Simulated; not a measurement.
# Th2CN (R-3m): response to moved atoms and strain

Aim: move atoms of Th2CN (R-3m) or strain its cell, and read the forces, the stress and the rise in energy.

Computed with an electronic-structure code (DFT PBEsol, scalar-relativistic, plane waves, PAW, unless a step's input says otherwise).

4 further runs of the same task are left out: 1 that didn't finish, 3 set aside as unsound or not needed.

**1. The starting structure**

The structure is trigonal, space group R-3m (No. 166). The conventional cell has a = 3.712 Å, b = 3.712 Å, c = 18.008 Å, α = 90.00°, β = 90.00°, γ = 120.00°. Around C (site symmetry -3m) lie 6 Th at 2.62 Å. Around N (site symmetry -3m) lie 6 Th at 2.61 Å. Around Th (site symmetry 3m) lie 3 N at 2.61 Å and 3 C at 2.62 Å.

As a file:

```
C N Th
1.0
     1.85596    1.07154    6.00277
    -1.85596    1.07154    6.00277
     0.00000   -2.14308    6.00277
C N Th
1 1 2
Direct
  0.00000 0.00000 0.00000
  0.50000 0.50000 0.50000
  0.24932 0.24932 0.24932
  0.75068 0.75068 0.75068
```

This cell comes from an earlier session at PBEsol: 17.907 Å³/atom at 0.00 GPa, on a 10×10×10 mesh.

The changes: atom 2 (N) moved 0.05 Å along y; strain e4 = -0.02, atoms carried along.

**2. Atom 2 (N) moved 0.05 Å along y**

input.yaml

```yaml
crystal:
  lattice:
    - [1.8559596162, 1.0715387841, 6.0027694511]
    - [-1.8559596162, 1.0715387841, 6.0027694511]
    - [0.0, -2.1430775681, 6.0027694511]
  atoms:
    - { symbol: C, position: [0.0, 0.0, 0.0] }
    - { symbol: "N", position: [0.5077769778, 0.5077769778, 0.4844460444] }
    - { symbol: Th, position: [0.2493233058, 0.2493233058, 0.2493233058] }
    - { symbol: Th, position: [0.7506766942, 0.7506766942, 0.7506766942] }
basis:
  ecutwfc: 420
  ecutrho_ratio: 4
kpoints:
  mp_grid: { grid: [10, 10, 10] }
hamiltonian:
  xc: pbesol
scf:
  occupations: { method: gaussian, width: 0.05 }
output:
  forces: true
  stress: true
  eigenvalues: true
  write_density: true
  write_potential: true
  elf: true
  volumetric_format: npy
```

On the command line:

```
$ dft run input.yaml --threads 4 --pin off --max-ram 4096MiB --backend cpu --events-out ev --progress --plain --runs-dir out
```

The program printed:

```text
Warning: RAYON_NUM_THREADS=4 ignored (pool sized by the plan → 4); use --threads N
basis.fft_grid_basis auto: the FFT boxes are laid along the combinations [[1, -1, 0], [0, 1, 0], [0, -1, 1]] of the cell's own vectors, 3.712, 6.374 and 3.712 Å long. The dense box has 25×45×25 points. Along the cell's own vectors, as sized, it would have 45×45×45, 3.24 times as many. Of the 2 symmetry operations that the crystal satisfies within crystal.symmetry.tolerance (time reversal apart; of a slab, those that keep its plane) the dense box along the cell's own vectors carries 2, and the one as laid loses 1 of those. basis.fft_grid_basis: typed keeps the cell's own vectors: state it where this run's energies or levels are differenced outside the engine with another run's, or held beside a run that keeps those vectors. Those combinations have planes normal to reciprocal vector 3, as the cell's own vectors have. Each planar average written beside output.write_density, output.write_potential has a row for each plane of the box: 25. The volumetric files lie along those combinations, not along the cell's own vectors: a cube or XSF file states them, and fields.json those of NumPy files.
Engine: dft, aarch64-unknown-linux-gnu
Pseudopotentials: kind: paw
Pseudopotential: C, paw, valence charge 4, recommended cutoff 420 eV (normal), C.paw
Pseudopotential: N, paw, valence charge 5, recommended cutoff 420 eV (normal), N.paw
Pseudopotential: Th, paw, valence charge 12, recommended cutoff 420 eV (normal), Th.paw
Functional definition: PBEsol
  exchange = pbesol_x
  correlation = pbesol_c
Crystal: 4 atoms, lattice volume = 71.627 Å³
Basis set: ecut = 420 eV, 1431 PW (Γ), FFT grids on a1−a2, a2, −a2+a3, exchange–correlation on 50×90×50 points (8 copies of the dense FFT grid, shifted against one another)
Bands: 21, of which v1, the nominal top of the filled ones, is band 17 counted from 1 (16 counted from 0)
Symmetry: 2 space group operations
Space group: Cm (ITA 8), of the structure as read, at distance tolerance 4.2e-5 Å
k-points: 282 of 1000 (time reversal used)
Non-local potential: C, projectors of the file, l = 0: 2, l = 1: 2, l = 2: 1
Non-local potential: N, projectors of the file, l = 0: 2, l = 1: 2, l = 2: 1
Non-local potential: Th, projectors of the file, l = 0: 3, l = 1: 2, l = 2: 2, l = 3: 3
PAW form: soft (Blöchl's): semilocal exchange-correlation on the pseudo side does not see the compensation charge
PAW frozen core: C, regenerated for the run's functional, and the local potential with it (the file was generated under x = pbe(κ = 0.804, μ = 0.2195149727645171), c = pbe(β = 0.06672455060314922))
PAW frozen core: N, regenerated for the run's functional, and the local potential with it (the file was generated under x = pbe(κ = 0.804, μ = 0.2195149727645171), c = pbe(β = 0.06672455060314922))
PAW frozen core: Th, regenerated for the run's functional, and the local potential with it (the file was generated under x = pbe(κ = 0.804, μ = 0.2195149727645171), c = pbe(β = 0.06672455060314922))
PAW one-centre angular grid: C, 110 points (default); XC on 64 Gauss nodes
PAW one-centre angular grid: N, 110 points (default); XC on 64 Gauss nodes
PAW one-centre angular grid: Th, 590 points (default); XC on 64 Gauss nodes
Initial density: superposition of atomic densities (neutral atoms: chi_scale 0, normalization atom), corrected by the library's trained network
Initial wavefunctions: pseudopotential atomic-orbital guess
Functional: x = pbesol(κ = 0.804, μ = 0.12345679012345678), c = pbesol(β = 0.046)
SCF iter   1: F=—  HF=-26741.355465 eV  |F-HF|=—  |Δ(HF+E_count)|=         —  Δρ=9.36e-3  dr2=8.30e-2  ethr=1.77e-3  ⟨swp⟩=4.9  Hψ=26807  notcnv=0
preconditioner: auto → Kerker (q_TF=auto, 2.398 Å⁻¹)  [metal: Δε(μ)=0.032 eV  Ē_g=11.188 eV  σ=0.050 eV  W_gap=0.34  n_scr=16 (ndim 8)  ℏωp=23.6 eV  f_vac=0.000  D(μ)=1.95/eV (n_scr^D=16)]
SCF iter   2: F=—  HF=-26741.338722 eV  |F-HF|=—  |Δ(HF+E_count)|=   1.67e-2  Δρ=2.22e-3  dr2=2.90e-3  ethr=2.51e-4  ⟨swp⟩=2.2  Hψ=11797  notcnv=0  defer=87
SCF iter   3: F=—  HF=-26741.338427 eV  |F-HF|=—  |Δ(HF+E_count)|=   2.95e-4  Δρ=9.83e-4  dr2=1.21e-3  ethr=8.78e-6  ⟨swp⟩=2.0  Hψ=7763  notcnv=0  defer=88
SCF iter   4: F=—  HF=-26741.338298 eV  |F-HF|=—  |Δ(HF+E_count)|=   1.28e-4  Δρ=3.94e-4  dr2=1.53e-4  ethr=3.65e-6  ⟨swp⟩=2.8  Hψ=9394  notcnv=0  defer=88
SCF iter   5: F=—  HF=-26741.338259 eV  |F-HF|=—  |Δ(HF+E_count)|=   3.91e-5  Δρ=8.31e-5  dr2=1.13e-5  ethr=4.63e-7  ⟨swp⟩=2.0  Hψ=7947  notcnv=0  defer=88
SCF iter   6: F=—  HF=-26741.338252 eV  |F-HF|=—  |Δ(HF+E_count)|=   7.64e-6  Δρ=1.78e-5  dr2=2.19e-7  ethr=3.43e-8  ⟨swp⟩=2.3  Hψ=8660  notcnv=0  defer=88
SCF iter   7: F=-26741.338252 eV  HF=-26741.338252 eV  |F-HF|=6.29e-10  |Δ(HF+E_count)|=   1.33e-8  Δρ=2.83e-6  dr2=4.47e-9  ethr=3.03e-10  ⟨swp⟩=12.7  Hψ=46482  notcnv=0
SCF 1 converged in 7 iterations: F = -26741.338252 eV  dr2 = 4.47e-9
SCF converged after 7 iterations
Free energy (F): -26741.338252 eV
Harris-Foulkes:  -26741.338252 eV  (|F-HF|=6.29e-10)
Internal energy: -26741.336218 eV  (E = F + TS)
E sigma→0 (E₀):  -26741.337235 eV
Entropy (-TS):   -0.002034 eV (-0.509 meV/atom)
Fermi energy:    15.459290 eV
--- Per-component energies (eV) ---
  E_band       = 83.839689
  E_kinetic    = 669.252157
  E_local      = -756.283874  (includes V_loc(G=0)·N_el)
  E_nonlocal   = 390.580036
  E_hartree    = 196.336809
  E_xc         = -882.345953
  E_vxc        = -494.770140  (∫ρ·V_xc dr)
  E_paw        = -23962.709420  (= ΣΔE_a)
  E_vpaw       = -117.612586  (= ΣTr[D̂ρ^β])
  E_aug_tail   = 0.000093  (compensation charges beyond the density's cutoff)
  E_ewald      = -2396.489923
  E_core_change = 0.323857  (= ΣΔE_core)
  E_smearing   = -0.002034  (= −TS)
  E_closure    = 0.000000  (closes the sum)
  Σ components = -26741.338252   (vs F -26741.338252, Δ=0.00e0)
--- Forces (eV/Å), atoms counted from 1 ---
  atom   1  C      0.00000000     0.00426303    -0.00017378
  atom   2  N      0.00000000    -0.19293758     0.00045034
  atom   3  Th     0.00000000     0.09095275     0.01222931
  atom   4  Th     0.00000000     0.09772794    -0.01250605
  max |Σ_I F_I| component: 6.14e-6 eV/Å
--- Stress (GPa, compression-positive) ---
        0.014509       0.000000       0.000000
        0.000000       0.045258      -0.030168
        0.000000      -0.030168       0.058960
  P = ⅓ Tr σ = 0.0396 GPa (0.396 kbar)
--- Band table (eV; the first three rows and the last of 282) ---
  k-point 0: bands = ["-23.2585", "-23.0827", "-2.9821", "-0.6372", "-0.6367", "-0.4436", "-0.4418", "-0.4101", "2.6713", "7.4198", "10.5624", "11.9815", "11.9831", "13.9828", "14.2197", "14.2207", "16.8560", "16.8561", "16.8972", "17.0184", "17.5606"]
  k-point 1: bands = ["-23.2441", "-23.0769", "-2.8987", "-0.8163", "-0.7417", "-0.6711", "-0.4840", "-0.4388", "2.8952", "7.3086", "10.8551", "12.0744", "12.2714", "13.6805", "13.9626", "14.1797", "16.1500", "17.0681", "17.1645", "17.4649", "17.6839"]
  k-point 2: bands = ["-23.2052", "-23.0627", "-2.6671", "-1.3610", "-1.2315", "-0.7578", "-0.5939", "-0.5286", "3.2075", "7.2266", "11.4555", "12.2012", "12.2920", "13.7124", "13.7914", "14.1201", "15.6433", "17.1679", "17.4770", "17.5462", "17.5481"]
  k-point 281: bands = ["-23.1805", "-23.1628", "-2.1995", "-1.6949", "-0.5487", "-0.5482", "-0.5345", "-0.5335", "3.3485", "7.2020", "11.7601", "12.2233", "12.2356", "12.3883", "13.7187", "13.7194", "16.0581", "16.2849", "17.3846", "17.3856", "17.5982"]
```

It took 30 s on 4 threads of an Arm CPU, shared host; peak memory 0.7 GiB.

In short: volume 17.907 Å³/atom, pressure 0.04 GPa, no gap.

Forces on the atoms, as numbers:

```
atom  x (eV/Å)  y (eV/Å)  z (eV/Å)
  C1     0.000     0.004     0.000
  N2     0.000    -0.193     0.000
 Th3     0.000     0.091     0.012
 Th4     0.000     0.098    -0.013
```

The maps below are laid out on this run's own conventional cell (a, b, c = 6.429, 3.712, 6.374 Å).

Density in a lattice plane of the grid's cell (edges 6.43 and 6.37 Å, at 0.000 of the third edge), which holds C and N and Th.

Values in e/Å³, 12 rows by 12 columns:
```
1.26 0.60 0.37 0.71 0.81 0.38 0.14 0.10 0.10 0.14 0.38 1.05
0.37 0.38 1.16 1.43 1.57 0.81 0.15 0.09 0.09 0.13 0.25 0.39
0.17 0.73 1.39 0.54 1.41 0.72 0.14 0.12 0.12 0.12 0.14 0.15
0.16 0.86 1.55 1.36 1.20 0.35 0.33 0.39 0.23 0.13 0.10 0.10
0.13 0.41 0.90 0.79 0.35 0.58 1.90 1.62 0.43 0.13 0.09 0.09
0.11 0.14 0.16 0.15 0.30 1.70 3.53 2.29 0.40 0.16 0.16 0.14
0.13 0.09 0.09 0.12 0.33 1.32 2.10 0.77 0.39 0.79 0.90 0.41
0.15 0.10 0.10 0.12 0.20 0.37 0.36 0.37 1.20 1.36 1.55 0.86
0.17 0.15 0.14 0.12 0.11 0.12 0.14 0.72 1.42 0.54 1.39 0.73
0.37 0.39 0.25 0.13 0.09 0.09 0.15 0.81 1.57 1.43 1.16 0.37
1.26 1.05 0.38 0.14 0.10 0.10 0.14 0.38 0.81 0.71 0.37 0.60
1.59 1.24 0.36 0.16 0.15 0.14 0.13 0.14 0.15 0.16 0.36 1.25
```
Columns run along the first of these edges and rows up along the second, over one cell in 12 and 12 even steps from the bottom left corner. Atoms in the plane (fractional): C at (0.00, 0.00), N at (0.51, 0.50), Th at (0.25, 0.75), Th at (0.75, 0.25).

ELF in the same plane.

Ten even steps from '0' (0.01) to '9' (0.85):
```
478742344321111112368985
986336899852112222468999
863478889973111222346899
524884126984111111124677
237960006972112211112443
148961048842355421112332
148998898424788753112221
126899973258999975222211
012466422588558985211111
001111125995038963111110
001111247996579732456421
111221246899996336999862
112221124788852478889984
123321112455324884016984
234421111221127960006973
577642111111148961148842
899864322211137998887436
999986422221124799863368
458986321111112344324787
028974111111111111147982
```
Columns run along the first of these edges and rows up along the second, over one cell in 24 and 20 even steps from the bottom left corner. Atoms in the plane (fractional): C at (0.00, 0.00), N at (0.51, 0.50), Th at (0.25, 0.75), Th at (0.75, 0.25).

Both are smooth fields of the valence electrons: close to the nuclei they are not physical.

Outside the cores ELF peaks at 0.82 in the shell around N, 0.7 Å from N; 0.81 in the shell around C, 0.8 Å from C.

**3. Strain e4 = -0.02, atoms carried along**

input.yaml

```yaml
crystal:
  lattice:
    - [1.8559596162, 1.0115110895, 5.9920540633]
    - [-1.8559596162, 1.0115110895, 5.9920540633]
    - [0.0, -2.2031052626, 6.0242002268]
  atoms:
    - { symbol: C, position: [0.0, 0.0, 0.0] }
    - { symbol: "N", position: [0.5, 0.5, 0.5] }
    - { symbol: Th, position: [0.2493233058, 0.2493233058, 0.2493233058] }
    - { symbol: Th, position: [0.7506766942, 0.7506766942, 0.7506766942] }
basis:
  ecutwfc: 420
  ecutrho_ratio: 4
kpoints:
  mp_grid: { grid: [10, 10, 10] }
hamiltonian:
  xc: pbesol
scf:
  occupations: { method: gaussian, width: 0.05 }
output:
  forces: true
  stress: true
  eigenvalues: true
```

On the command line:

```
$ dft run input.yaml --threads 4 --pin off --max-ram 4096MiB --backend cpu --events-out ev --progress --plain --runs-dir out
```

The program printed (excerpt; [...] marks lines left out):

```text
Warning: RAYON_NUM_THREADS=4 ignored (pool sized by the plan → 4); use --threads N
[...]
[... 5 set-up lines as earlier in the session ...]
[...]
Crystal: 4 atoms, lattice volume = 71.620 Å³
Basis set: ecut = 420 eV, 1423 PW (Γ), FFT grids on a1−a2, a1−a3, a1, exchange–correlation on 50×50×90 points (8 copies of the dense FFT grid, shifted against one another)
Bands: 21, of which v1, the nominal top of the filled ones, is band 17 counted from 1 (16 counted from 0)
Symmetry: 4 space group operations
Space group: C2/m (ITA 12), of the structure as read, at distance tolerance 4.2e-5 Å
k-points: 282 of 1000
[...]
SCF iter   1: F=—  HF=-26741.351129 eV  |F-HF|=—  |Δ(HF+E_count)|=         —  Δρ=9.41e-3  dr2=8.39e-2  ethr=1.77e-3  ⟨swp⟩=4.9  Hψ=26856  notcnv=0
[...]
SCF iter   7: F=-26741.333964 eV  HF=-26741.333964 eV  |F-HF|=2.29e-10  |Δ(HF+E_count)|=   1.53e-8  Δρ=2.79e-6  dr2=4.15e-9  ethr=3.03e-10  ⟨swp⟩=8.5  Hψ=28449  notcnv=0
[...]
SCF converged after 7 iterations
Free energy (F): -26741.333964 eV
[...]
E sigma→0 (E₀):  -26741.332871 eV
Entropy (-TS):   -0.002186 eV (-0.546 meV/atom)
Fermi energy:    15.461171 eV
[...]
--- Forces (eV/Å), atoms counted from 1 ---
  atom   1  C     -0.00000000     0.00000000     0.00000000
  atom   2  N     -0.00000000     0.00000000     0.00000000
  atom   3  Th     0.00000000    -0.04685930     0.00246112
  atom   4  Th    -0.00000000     0.04685930    -0.00246112
[...]
--- Stress (GPa, compression-positive) ---
        0.434573      -0.000000       0.000000
       -0.000000      -0.378204       2.033933
        0.000000       2.033933       0.059009
  P = ⅓ Tr σ = 0.0385 GPa (0.385 kbar)
--- Band table (eV; the first three rows and the last of 282) ---
[... band rows left out ...]
[...]
```

Run time: 14 s. Hardware: 4 threads of an Arm CPU, shared host; peak memory 0.7 GiB.

Result: volume 17.905 Å³/atom, pressure 0.04 GPa, no gap.

Forces on the atoms, as numbers:

```
atom  x (eV/Å)  y (eV/Å)  z (eV/Å)
 Th3     0.000    -0.047     0.002
 Th4     0.000     0.047    -0.002
```

**4. The distortions side by side**

| change | change of free energy (meV/atom) | largest force (eV/Å) | largest change of stress (GPa) |
| --- | --- | --- | --- |
| atom 2 (N) moved 0.05 Å along y | 1.20 | 0.193 | 0.05 |
| strain e4 = -0.02, atoms carried along | 2.28 | 0.047 | 2.03 |

Moving atom 2 by 0.05 Å meets a restoring force of 0.193 eV/Å along the move, a force constant of about 3.9 eV/Å². The strain e4 = -0.02 changes that stress component by +2.03 GPa (compression positive), a ratio of 102 GPa; that is a secant over a finite strain with the atoms carried along, not the elastic constant. No change lowers the energy by more than 0.5 meV/atom; other distortions weren't tried. Spin–orbit coupling is left out, though the cell holds Th; in elements this heavy it can shift levels and gaps by tenths of an eV. Spin polarisation wasn't allowed in this run.
